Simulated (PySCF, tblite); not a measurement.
# C₆H₁₃GeN: geometry, infrared bands and NMR shifts

Wanted: the infrared bands and NMR shifts of C₆H₁₃GeN (`C=C[CH](C=C)[Ge@H]([CH3])[NH2]`), by calculation.

Programs: tblite 0.8.0 and PySCF 2.14.0, with density-fitted response routines of our own. Each step states its level of theory. These are calculated values for one molecule in the gas phase, unless marked as measured. Atoms are numbered from 0 throughout.

## 1. The starting structure

21 atoms, charge 0, multiplicity 1; geometry from: force field or distance geometry start.

Bonds of the start (Å): C0–C1 1.35, C1–C2 1.50, C2–C3 1.51, C3–C4 1.32, C2–Ge5 1.97, Ge5–C6 1.94, Ge5–N7 1.85, C0–H8 1.08, C0–H9 1.09, C1–H10 1.09, C2–H11 1.11, C3–H12 1.10, C4–H13 1.10, C4–H14 1.09, Ge5–H15 1.54, C6–H16 1.11, C6–H17 1.10, C6–H18 1.10, N7–H19 1.05, N7–H20 1.05.

## 2. Relaxing the molecule with GFN2-xTB

Job settings and geometry (Å):

```
{"job": {"kind": "relax", "xc": "GFN2-xTB", "basis": "xTB"}, "charge": 0, "multiplicity": 1}
C      1.080400    -1.754600     1.959700
C      0.199300    -1.055900     1.205700
C      0.644200    -0.380900    -0.053600
C      1.484500     0.836200     0.239900
C      2.249200     1.394900    -0.680800
Ge    -0.935400     0.171800    -1.096000
C     -1.963600     1.484800    -0.097200
N     -1.988100    -1.308200    -1.460800
H      2.119200    -1.840400     1.669700
H      0.734800    -2.238400     2.876600
H     -0.832800    -1.003300     1.541000
H      1.208500    -1.104900    -0.671200
H      1.474300     1.257400     1.258000
H      2.285800     1.000500    -1.701800
H      2.848300     2.275100    -0.442600
H     -0.461000     0.810100    -2.412700
H     -2.321000     1.030900     0.856300
H     -1.326500     2.353500     0.135400
H     -2.835100     1.808600    -0.694300
H     -1.363400    -2.028000    -1.889500
H     -2.310500    -1.692200    -0.542200
```

On the command line:

```
OMP_NUM_THREADS=1 python probes_run.py task.json out
```

This one command runs all jobs of the session in turn.

Log:

```text
step      E/eV     max force
  0    -659.28294    2.303
  1    -659.39428    1.825
  2    -659.44588    0.598
  3    -659.46487    0.270
  4    -659.48272    0.269
  5    -659.49240    0.235
  6    -659.50316    0.299
  7    -659.51108    0.257
  8    -659.51884    0.268
  9    -659.52535    0.187
 10    -659.52930    0.163
 11    -659.53336    0.148
 12    -659.53834    0.244
 13    -659.54411    0.243
 14    -659.54926    0.166
 15    -659.55323    0.119
 16    -659.55663    0.183
 17    -659.56029    0.226
 18    -659.56367    0.153
 19    -659.56597    0.099
 20    -659.56761    0.097
 21    -659.56931    0.158
 22    -659.57124    0.159
 23    -659.57300    0.097
 24    -659.57430    0.078
 25    -659.57552    0.111
 26    -659.57720    0.173
 27    -659.57944    0.176
 28    -659.58192    0.106
 29    -659.58432    0.128
 30    -659.58667    0.127
 31    -659.58908    0.167
 32    -659.59147    0.144
 33    -659.59349    0.125
 34    -659.59525    0.092
 35    -659.59717    0.104
 36    -659.59943    0.130
 37    -659.60194    0.172
 38    -659.60444    0.175
 39    -659.60687    0.134
 40    -659.60944    0.119
 41    -659.61235    0.137
 42    -659.61537    0.158
 43    -659.61793    0.164
 44    -659.61782    0.188
 45    -659.62125    0.113
 46    -659.62263    0.108
 47    -659.62592    0.155
 48    -659.62759    0.169
 49    -659.63016    0.131
 50    -659.63222    0.102
 51    -659.63514    0.164
 52    -659.63793    0.223
 53    -659.64223    0.243
 54    -659.64622    0.190
 55    -659.65003    0.144
 56    -659.65264    0.141
 57    -659.65452    0.274
 58    -659.65729    0.171
 59    -659.66064    0.100
 60    -659.66336    0.130
 61    -659.66729    0.163
 62    -659.67083    0.149
 63    -659.67396    0.101
 64    -659.67605    0.101
 65    -659.67732    0.118
 66    -659.67849    0.123
 67    -659.67964    0.065
 68    -659.68127    0.093
 69    -659.68241    0.102
 70    -659.68423    0.102
 71    -659.68566    0.116
 72    -659.68770    0.099
 73    -659.69043    0.158
 74    -659.69374    0.166
 75    -659.69717    0.141
 76    -659.70054    0.146
 77    -659.70413    0.253
 78    -659.70850    0.189
 79    -659.71434    0.128
 80    -659.71733    0.157
 81    -659.72211    0.183
 82    -659.72643    0.151
 83    -659.72963    0.301
 84    -659.73202    0.236
 85    -659.73397    0.096
 86    -659.73537    0.090
 87    -659.73636    0.080
 88    -659.73789    0.070
 89    -659.73935    0.060
 90    -659.74051    0.047
 91    -659.74107    0.040
 92    -659.74141    0.046
 93    -659.74177    0.041
 94    -659.74211    0.036
 95    -659.74234    0.038
 96    -659.74248    0.037
 97    -659.74262    0.033
 98    -659.74279    0.028
 99    -659.74300    0.052
100    -659.74321    0.044
101    -659.74342    0.054
102    -659.74365    0.032
103    -659.74389    0.031
104    -659.74412    0.044
105    -659.74429    0.043
106    -659.74443    0.042
107    -659.74454    0.019
108    -659.74462    0.017
109    -659.74468    0.021
110    -659.74472    0.022
111    -659.74478    0.024
112    -659.74483    0.023
113    -659.74489    0.018
114    -659.74494    0.016
115    -659.74499    0.012
116    -659.74502    0.015
117    -659.74506    0.015
118    -659.74510    0.014
119    -659.74514    0.014
120    -659.74521    0.021
121    -659.74532    0.028
122    -659.74550    0.034
123    -659.74569    0.031
124    -659.74582    0.019
125    -659.74591    0.020
126    -659.74598    0.021
127    -659.74607    0.027
128    -659.74615    0.022
129    -659.74621    0.015
130    -659.74627    0.018
131    -659.74634    0.022
132    -659.74644    0.028
133    -659.74656    0.022
134    -659.74664    0.017
135    -659.74669    0.016
136    -659.74672    0.013
137    -659.74676    0.012
138    -659.74679    0.010
139    -659.74682    0.013
140    -659.74684    0.013
141    -659.74686    0.013
142    -659.74689    0.010
```

Step by step: (not every step is listed)

```
step  energy from step 0 (eV)  largest force (eV/Å)
   0                   0.0000                2.3025
   1                  -0.1113                1.8248
   2                  -0.1629                0.5975
   3                  -0.1819                0.2704
   4                  -0.1998                0.2692
   5                  -0.2095                0.2348
   6                  -0.2202                0.2989
   7                  -0.2281                0.2566
   8                  -0.2359                0.2675
  20                  -0.2847                0.0967
  32                  -0.3085                0.1440
  44                  -0.3349                0.1882
  56                  -0.3697                0.1411
  68                  -0.3983                0.0930
  80                  -0.4344                0.1566
  92                  -0.4585                0.0461
 104                  -0.4612                0.0436
 116                  -0.4621                0.0153
 128                  -0.4632                0.0220
 137                  -0.4638                0.0117
 138                  -0.4638                0.0096
 139                  -0.4639                0.0126
 140                  -0.4639                0.0129
 141                  -0.4639                0.0126
 142                  -0.4639                0.0099
```

Distances of close pairs at the start and the end, largest changes first:

```
  bond  before (Å)  after (Å)  change (Å)
C2–Ge5       1.972      2.055      +0.084
N7–H20       1.047      1.011      -0.036
N7–H19       1.045      1.010      -0.035
Ge5–C6       1.944      1.975      +0.031
 C0–C1       1.354      1.323      -0.031
Ge5–N7       1.852      1.824      -0.029
C6–H16       1.115      1.087      -0.028
 C2–C3       1.508      1.482      -0.025
```

The final coordinates are the input of the step that follows.

## 3. Infrared spectrum with GFN2-xTB

Job settings and geometry (Å):

```
{"job": {"kind": "ir", "xc": "GFN2-xTB", "basis": "xTB"}, "charge": 0, "multiplicity": 1}
C      0.596792    -2.065252     1.640541
C      0.518295    -0.774777     1.358271
C      0.864898    -0.175386     0.047930
C      1.537032     1.140804     0.164754
C      2.511784     1.561167    -0.623778
Ge    -0.883796     0.093750    -0.997659
C     -2.110137     1.338117    -0.077224
N     -1.817274    -1.445996    -1.285815
H      0.966558    -2.780045     0.922142
H      0.313610    -2.458135     2.602458
H      0.155754    -0.079041     2.106139
H      1.470642    -0.866087    -0.543501
H      1.167255     1.780596     0.956825
H      2.903092     0.945859    -1.417700
H      2.957165     2.534861    -0.509992
H     -0.530074     0.576824    -2.392139
H     -2.352874     0.970482     0.916638
H     -1.662546     2.322714     0.020372
H     -3.033587     1.433204    -0.640339
H     -1.331677    -2.181590    -1.779427
H     -2.249833    -1.855126    -0.468969
```

Log:

```text
mode    cm-1     km/mol
  1      28.0      0.28
  2      60.8      0.34
  3      67.8      0.46
  4     101.3      3.44
  5     119.2      0.36
  6     143.4      2.42
  7     172.3      1.38
  8     192.6     29.96
  9     207.0      6.52
 10     223.7      4.02
 11     238.7      2.62
 12     384.9     14.30
 13     441.7      1.49
 14     516.0      8.95
 15     542.0    277.79
 16     573.6      6.75
 17     592.1     98.79
 18     610.9     51.20
 19     637.0     28.93
 20     667.9     88.68
 21     726.4     52.34
 22     770.8    153.50
 23     800.0    114.43
 24     808.7     80.71
 25     870.1      0.31
 26     872.5     35.12
 27     906.9      5.83
 28     974.5      0.50
 29    1009.2      5.24
 30    1012.5     10.56
 31    1072.6     47.20
 32    1127.8     44.42
 33    1179.0      3.55
 34    1224.0      2.86
 35    1302.1      2.74
 36    1304.5      2.19
 37    1316.5      6.23
 38    1412.7      5.15
 39    1423.6     12.18
 40    1458.2      1.05
 41    1459.9      0.71
 42    1499.5     25.15
 43    1693.0     46.17
 44    1700.1     30.32
 45    1880.4    483.32
 46    2936.2     35.39
 47    3012.3     21.74
 48    3027.8     13.01
 49    3029.6     23.76
 50    3031.0     11.87
 51    3039.1     71.54
 52    3087.4     29.36
 53    3094.5     26.29
 54    3116.9     53.25
 55    3121.3     64.82
 56    3421.0      2.37
 57    3446.9      2.55
```

Which atoms move in the most intense modes:

```
cm⁻¹  km/mol                                   atoms
 542   277.8             N7 44 %, H20 18 %, H19 14 %
 592    98.8                      H15 51 %, H16 12 %
 668    88.7             H19 35 %, N7 28 %, H15 14 %
 771   153.5   H18 28 %, H17 24 %, H15 12 %, C6 12 %
 800   114.4   H16 28 %, H15 22 %, H18 18 %, C6 13 %
 809    80.7  H19 23 %, H20 22 %, H17 18 %, H16 11 %
1880   483.3                                H15 98 %
3039    71.5                      H12 76 %, H10 12 %
```

## 4. Nuclear shieldings: PBE0/pcSseg-1

Same as in step 3 but for these lines:

```diff
@@ -1,2 +1,2 @@
-{"job": {"kind": "ir", "xc": "GFN2-xTB", "basis": "xTB"}, "charge": 0, "multiplicity": 1}
+{"job": {"kind": "nmr", "xc": "PBE0", "basis": "pcSseg-1"}, "charge": 0, "multiplicity": 1}
 C      0.596792    -2.065252     1.640541
```

With the program's defaults for keys left out, this is: GIAO PBE0/pcSseg-1 NMR shielding, non-relativistic, gas phase.

Log:

```text
coarse grid: 75752 points
cycle   1  E = -2367.1858511364  dE =  4.005e-02  |g| = 1.032e+00  |ddm| = 4.140e+00
cycle   2  E = -2367.1215786167  dE =  6.427e-02  |g| = 1.151e+00  |ddm| = 1.320e+00
cycle   3  E = -2367.3110581617  dE = -1.895e-01  |g| = 1.376e-01  |ddm| = 8.425e-01
cycle   4  E = -2367.3139731903  dE = -2.915e-03  |g| = 7.364e-02  |ddm| = 1.793e-01
cycle   5  E = -2367.3152478564  dE = -1.275e-03  |g| = 1.618e-02  |ddm| = 7.570e-02
cycle   6  E = -2367.3153078978  dE = -6.004e-05  |g| = 4.746e-03  |ddm| = 1.641e-02
cycle   7  E = -2367.3153132073  dE = -5.309e-06  |g| = 1.269e-03  |ddm| = 5.399e-03
final grid: 161120 points
cycle   8  E = -2367.3153129680  dE =  1.932e-07  |g| = 1.760e-03  |ddm| = 4.568e-03
cycle   9  E = -2367.3153119039  dE =  1.064e-06  |g| = 2.790e-03  |ddm| = 4.244e-03
cycle  10  E = -2367.3153136508  dE = -1.747e-06  |g| = 3.193e-04  |ddm| = 2.542e-03
cycle  11  E = -2367.3153136748  dE = -2.403e-08  |g| = 5.547e-05  |ddm| = 3.022e-04
cycle  12  E = -2367.3153136755  dE = -6.994e-10  |g| = 1.202e-05  |ddm| = 6.498e-05
converged SCF energy = -2367.3153136755

GIAO shielding tensors (ppm)
atom      isotropic    diamagn.    paramagn.     s11        s22        s33       span
  0 C       71.755     254.193    -182.438    -35.224     90.927    159.563    194.787
  1 C       40.382     257.949    -217.567    -78.457     48.979    150.624    229.081
  2 C      129.748     251.933    -122.185    115.132    133.769    140.344     25.212
  3 C       41.287     257.232    -215.945    -78.090     51.915    150.036    228.126
  4 C       70.876     253.172    -182.296    -37.511     90.196    159.944    197.455
  5 Ge    1329.101    2757.824   -1428.723   1243.075   1347.994   1396.234    153.158
  6 C      193.511     252.131     -58.620    186.510    194.851    199.172     12.662
  7 N      255.111     321.959     -66.847    229.157    253.952    282.225     53.068
  8 H       26.620      32.980      -6.359     22.832     25.521     31.507      8.675
  9 H       26.644      30.027      -3.383     23.551     25.376     31.005      7.454
 10 H       25.562      33.855      -8.292     22.642     25.074     28.971      6.330
 11 H       28.757      36.548      -7.791     25.397     28.571     32.303      6.905
 12 H       25.618      33.151      -7.533     22.741     24.853     29.259      6.518
 13 H       26.501      32.203      -5.702     22.905     25.189     31.411      8.506
 14 H       26.601      29.059      -2.458     23.494     25.274     31.034      7.540
 15 H       27.043      31.113      -4.070     20.778     22.205     38.146     17.368
 16 H       31.470      32.073      -0.603     26.279     29.521     38.611     12.331
 17 H       31.470      31.242       0.228     25.790     29.027     39.593     13.803
 18 H       31.419      28.672       2.746     25.831     28.219     40.205     14.374
 19 H       31.807      33.451      -1.644     24.071     26.584     44.766     20.695
 20 H       31.294      33.793      -2.498     24.064     27.055     42.765     18.701
```

It took 51 s on 1 thread of Arm Neoverse V2, shared host; peak memory 0.95 GiB.

Shifts follow as δ = σ(reference) − σ, with reference shieldings (ppm) from runs at the same level and on the same kind of geometry: 1H TMS 31.72, 13C TMS 186.9, 15N NH3 267.7, 73Ge GeMe4 1331. The references are single molecules in the gas phase, so shifts against H2O, NH3, PH3, H3PO4 or CFCl3 are not on the usual liquid scales and can be off by tens of ppm. Atoms listed in one row are averaged.

```
        atoms                                 environment  σ (ppm)  δ (ppm)
           C1                                   alkene CH     40.4    146.5
           C3                                   alkene CH     41.3    145.6
           C4                        terminal =CH2 carbon     70.9    116.0
           C0                        terminal =CH2 carbon     71.8    115.2
           C2                 allylic sp3 CH bonded to Ge    129.7     57.2
           C6                  methyl carbon bonded to Ge    193.5     -6.6
          H10                    hydrogen on an alkene CH    25.56     6.15
          H12                    hydrogen on an alkene CH    25.62     6.10
          H13          hydrogen on a terminal =CH2 carbon    26.50     5.22
          H14          hydrogen on a terminal =CH2 carbon    26.60     5.12
           H8          hydrogen on a terminal =CH2 carbon    26.62     5.10
           H9          hydrogen on a terminal =CH2 carbon    26.64     5.07
          H15    hydrogen on a germanium bonded to 2 C, N    27.04     4.67
          H11  hydrogen on an allylic sp3 CH bonded to Ge    28.76     2.96
H16, H17, H18    hydrogen on a methyl carbon bonded to Ge    31.45     0.26
     H19, H20         hydrogen on a nitrogen bonded to Ge    31.55     0.17
          Ge5               germanium bonded to 2 C, N, H     1329        2
           N7                  nitrogen bonded to Ge, 2 H    255.1     12.6
```

The run also stored atomic charges by several schemes (e):

```
atoms  Mulliken    IAO  Hirshfeld  ESP fit
   C0     -0.14  -0.35      -0.12    -0.56
   C1     -0.16  -0.12      -0.05     0.03
   C2     -0.49  -0.35      -0.10    -0.24
   C3     -0.16  -0.13      -0.05    -0.07
   C4     -0.13  -0.34      -0.12    -0.51
  Ge5      0.77   0.90       0.42     0.71
   C6     -0.55  -0.69      -0.20    -0.59
   N7     -0.66  -0.80      -0.33    -0.98
```

Mayer bond orders: C0–C1 1.97, C1–C2 0.99, C2–C3 0.98, C3–C4 1.97, C2–Ge5 0.77, Ge5–C6 1.00, Ge5–N7 0.97.

## 5. Summary of results

```
                                                              quantity                                                           value
                             strongest single infrared mode (GFN2-xTB)                                           1880 cm⁻¹, 483 km/mol
                                          zero-point energy (GFN2-xTB)                                                  105.3 kcal/mol
                                13C shifts against TMS (PBE0/pcSseg-1)                      146.5, 145.6, 116.0, 115.2, 57.2, -6.6 ppm
1H shifts against TMS (PBE0/pcSseg-1, means over atoms taken as alike)  6.15, 6.10, 5.22, 5.12, 5.10, 5.07, 4.67, 2.96, 0.26, 0.17 ppm
                             73Ge shifts against GeMe4 (PBE0/pcSseg-1)                                                           2 ppm
                                15N shifts against NH3 (PBE0/pcSseg-1)                                                        12.6 ppm
```

What this shows: Relaxing lowered the energy by 0.464 eV in 142 steps; the close pair that moved most is C2–Ge5, from 1.972 to 2.055 Å. No mode is imaginary among the 57: a minimum at this level. The strongest single mode, at 1880 cm⁻¹, moves mainly H15. GFN2-xTB is a fitted tight-binding method: band positions and strengths are rough. Its intensities can rank the bands wrongly. Spin-orbit coupling is left out, which matters for shieldings and couplings at and beside the heavy atoms.
